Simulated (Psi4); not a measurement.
# B3LYP/cc-pVDZ run of C2H4BrCl (1-bromo-1-chloroethane)

What is the energy change on altering one bond length of C2H4BrCl (1-bromo-1-chloroethane) at B3LYP/cc-pVDZ? 

The calculation is run with Psi4 1.11.

2 further runs of the same task are left out: 2 set aside as unsound or not needed.

### Step 1. The system as given

C2H4BrCl has 8 atoms, charge 0, and is taken as a singlet. As SMILES, `CC(Cl)Br`. Geometry: relaxed at PBE0-D4/def2-TZVP.

Bond lengths: C1–C2 1.503 Å, C2–Cl3 1.770 Å, C2–Br4 1.948 Å, C1–H5 1.090 Å, C1–H6 1.091 Å, C1–H7 1.092 Å, C2–H8 1.086 Å. Some angles: C1–C2–Cl3 111.2°, C1–C2–Br4 110.6°, Cl3–C2–Br4 110.6°, C1–C2–H8 112.9°, Cl3–C2–H8 106.6°, Br4–C2–H8 104.7°, C2–C1–H5 110.7°, C2–C1–H6 109.8°, C2–C1–H7 109.4°, H5–C1–H6 109.0°.

### Step 2. A single-point energy at B3LYP/cc-pVDZ

File input.in:

```
memory 1600 mb

molecule molecule1 {
  0 1
  C
  C 1 1.502764
  Cl 2 1.770137 1 111.23429
  Br 2 1.948104 1 110.62622 3 -123.31574
  H 1 1.089982 2 110.65213 3 61.25195
  H 1 1.091222 5 108.96274 2 -120.86648
  H 1 1.092245 5 108.85945 6 -118.89541
  H 2 1.086171 1 112.86958 5 -179.01935
  symmetry c1
}

set basis cc-pVDZ
set puream true
set e_convergence 1e-09
set d_convergence 1e-08
set scf_type pk
set dft_radial_points 99
set dft_spherical_points 590

e, wfn = energy("b3lyp", return_wfn=True)
```

On the command line:

```sh
$ psi4 input.in input.out -n 1
```

input.out (excerpt; [...] marks lines left out):

```text
[...]
  Running in c1 symmetry.
[...]
  Nuclear repulsion =  318.354930207524831
[...]
  Multiplicity = 1
[...]
  Nalpha       = 34
  Nbeta        = 34
[...]
    Number of basis functions: 93
[...]
   @RKS iter   1: -3112.71054661213429   -1.33008e+00   8.63899e-03 ADIIS/DIIS
[...]
   @RKS iter  12: -3112.99601715318113    1.81899e-12   2.16163e-09 DIIS
[...]
    Orbital Energies [Eh]
    ---------------------
    Doubly Occupied:
       1A   -482.875921     2A   -101.544709     3A    -62.528092
       4A    -56.345028     5A    -56.341534     6A    -56.341472
       7A    -10.302012     8A    -10.208751     9A     -9.463943
      10A     -8.708933    11A     -7.226647    12A     -7.216610
      13A     -7.216302    14A     -6.539355    15A     -6.526262
      16A     -6.526028    17A     -2.649607    18A     -2.645936
      19A     -2.645749    20A     -2.635326    21A     -2.635325
      22A     -0.895565    23A     -0.793677    24A     -0.744661
      25A     -0.615630    26A     -0.491212    27A     -0.466151
      28A     -0.439222    29A     -0.396114    30A     -0.385050
      31A     -0.317400    32A     -0.313007    33A     -0.286489
      34A     -0.283503
[...]
  @RKS Final Energy: -3112.99601715318113
   => Energetics <=
    Nuclear Repulsion Energy =            318.3549302075248306
    One-Electron Energy =               -4956.7410306356950969
    Two-Electron Energy =                1631.5784293324134069
    DFT Exchange-Correlation Energy =    -106.1883460574251785
    Empirical Dispersion Energy =           0.0000000000000000
    VV10 Nonlocal Energy =                  0.0000000000000000
    Total Energy =                      -3112.9960171531820379
[...]
 Multipole Moments:
 ------------------------------------------------------------------------------------
     Multipole            Electronic (a.u.)      Nuclear  (a.u.)        Total (a.u.)
 ------------------------------------------------------------------------------------
 L = 1.  Multiply by 2.5417464519 to convert [e a0] to [Debye]
 Dipole X            :         -8.4869234            8.9641556            0.4772321
 Dipole Y            :          5.8443739           -5.6027382            0.2416357
 Dipole Z            :          8.5935349           -9.1476285           -0.5540936
 Magnitude           :                                                    0.7701675
[...]
```

It took 47 s on 1 thread of Intel Xeon at 2.70GHz, shared host; peak memory 1.1 GiB.

### Step 3. The distorted shape: energy and gradient at B3LYP/cc-pVDZ

File run.py:

```python
import psi4

psi4.set_memory(1600000000)
psi4.set_num_threads(1)
psi4.set_output_file('run.log', False)

molecule = psi4.geometry("""
C      0.89494217     4.88637633    -0.16848987
C     -0.17309891    -1.25704582     0.21939720
Cl     2.47195074    -3.01524700    -0.83034566
Br    -3.17984215    -2.17412991    -1.69659611
H      1.24850993     5.44044403    -2.12057696
H     -0.73929299     5.92685954     0.53788975
H      2.54694075     5.36787855     0.97139293
H     -0.56616195    -1.87895469     2.13557949
units au
symmetry c1
""")

options = {'basis': 'cc-pVDZ', 'reference': 'rks', 'puream': True, 'e_convergence': 1e-09, 'd_convergence': 1e-08, 'scf_type': 'pk', 'dft_radial_points': 99, 'dft_spherical_points': 590}
psi4.set_options(options)

e, wfn = psi4.gradient("b3lyp", return_wfn=True)
psi4.oeprop(wfn, "MAYER_INDICES", "QUADRUPOLE", "LOWDIN_CHARGES")
print('gradient / Eh bohr^-1')
print(e.np.round(6))
print(f'energy = {wfn.energy():.10f} Eh')
```

On the command line:

```sh
$ python run.py
```

run.log (excerpt; [...] marks lines left out):

```text
[...]
  Running in c1 symmetry.
[...]
  Nuclear repulsion =  279.062271682744381
[...]
  Multiplicity = 1
[...]
  Nalpha       = 34
  Nbeta        = 34
[...]
    Number of basis functions: 93
[...]
   @RKS iter   1: -3112.18220964330749   -1.38232e+00   1.04204e-02 ADIIS/DIIS
[...]
   @RKS iter  16: -3112.80902248615666   -2.72848e-12   3.22301e-09 DIIS
[...]
    Orbital Energies [Eh]
    ---------------------
    Doubly Occupied:
       1A   -482.888952     2A   -101.560395     3A    -62.540683
       4A    -56.357560     5A    -56.354403     6A    -56.353997
       7A    -10.312027     8A    -10.231703     9A     -9.478268
      10A     -8.721085    11A     -7.240671    12A     -7.231673
      13A     -7.230541    14A     -6.551036    15A     -6.539185
      16A     -6.537814    17A     -2.661368    18A     -2.658280
      19A     -2.657213    20A     -2.647777    21A     -2.647745
      22A     -0.882318    23A     -0.792547    24A     -0.689876
      25A     -0.629233    26A     -0.456851    27A     -0.423783
      28A     -0.413079    29A     -0.412593    30A     -0.375238
      31A     -0.320140    32A     -0.304147    33A     -0.291275
      34A     -0.223490
[...]
  @RKS Final Energy: -3112.80902248615666
   => Energetics <=
    Nuclear Repulsion Energy =            279.0622716827443810
    One-Electron Energy =               -4877.7698049767868724
    Two-Electron Energy =                1591.9046502577170941
    DFT Exchange-Correlation Energy =    -106.0061394498321192
    Empirical Dispersion Energy =           0.0000000000000000
    VV10 Nonlocal Energy =                  0.0000000000000000
    Total Energy =                      -3112.8090224861571187
[...]
  -Total Gradient:
     Atom            X                  Y                   Z
    ------   -----------------  -----------------  -----------------
       1       -0.003836871702    -0.017805311516    -0.001826522816
       2        0.000585220469     0.007051260657     0.018226600445
       3       -0.000997556113    -0.010907370292    -0.001552746808
       4       -0.003086383730    -0.009697253085    -0.001792068185
       5        0.001201591558     0.015746640041     0.011742730191
       6        0.012905558532     0.012244593961    -0.005247137330
       7       -0.005848611391     0.015473495119    -0.007430036036
       8       -0.000932693717    -0.012110293942    -0.012116002471
[...]
```

On the terminal:

```text
gradient / Eh bohr^-1
[[-0.003837 -0.017805 -0.001827]
 [ 0.000585  0.007051  0.018227]
 [-0.000998 -0.010907 -0.001553]
 [-0.003086 -0.009697 -0.001792]
 [ 0.001202  0.015747  0.011743]
 [ 0.012906  0.012245 -0.005247]
 [-0.005849  0.015473 -0.00743 ]
 [-0.000933 -0.01211  -0.012116]]
energy = -3112.8090224862 Eh
```

Wall time 2 min (1 thread of Intel Xeon at 2.70GHz, shared host); peak memory 1 GiB.

### Step 4. Summary of results

Level: B3LYP/cc-pVDZ.

```
                                                         quantity           value
                                        first shape: total energy  -3112.99602 Eh
                                       first shape: dipole moment          1.96 D
                                         first shape: HOMO energy        -7.71 eV
                                         first shape: LUMO energy        -0.56 eV
                                       first shape: HOMO–LUMO gap         7.15 eV
                                    distorted shape: total energy  -3112.80902 Eh
                                   distorted shape: dipole moment          1.46 D
                                     distorted shape: HOMO energy        -6.08 eV
                                     distorted shape: LUMO energy        -4.13 eV
                                   distorted shape: HOMO–LUMO gap         1.96 eV
                        distorted shape: largest force on an atom      1.012 eV/Å
energy change with the C1–C2 bond stretched from 1.503 to 3.306 Å        5.088 eV
```

What this shows: One bond (distorted shape) is far stretched, which a spin-restricted single reference describes badly; a broken-symmetry solution may lie lower. With the C1–C2 bond stretched from 1.503 to 3.306 Å the energy rises by 5.09 eV (117 kcal/mol). The first shape isn't relaxed at this level, so the change isn't measured from a minimum. A restricted reference can't describe the breaking bond well at this length.
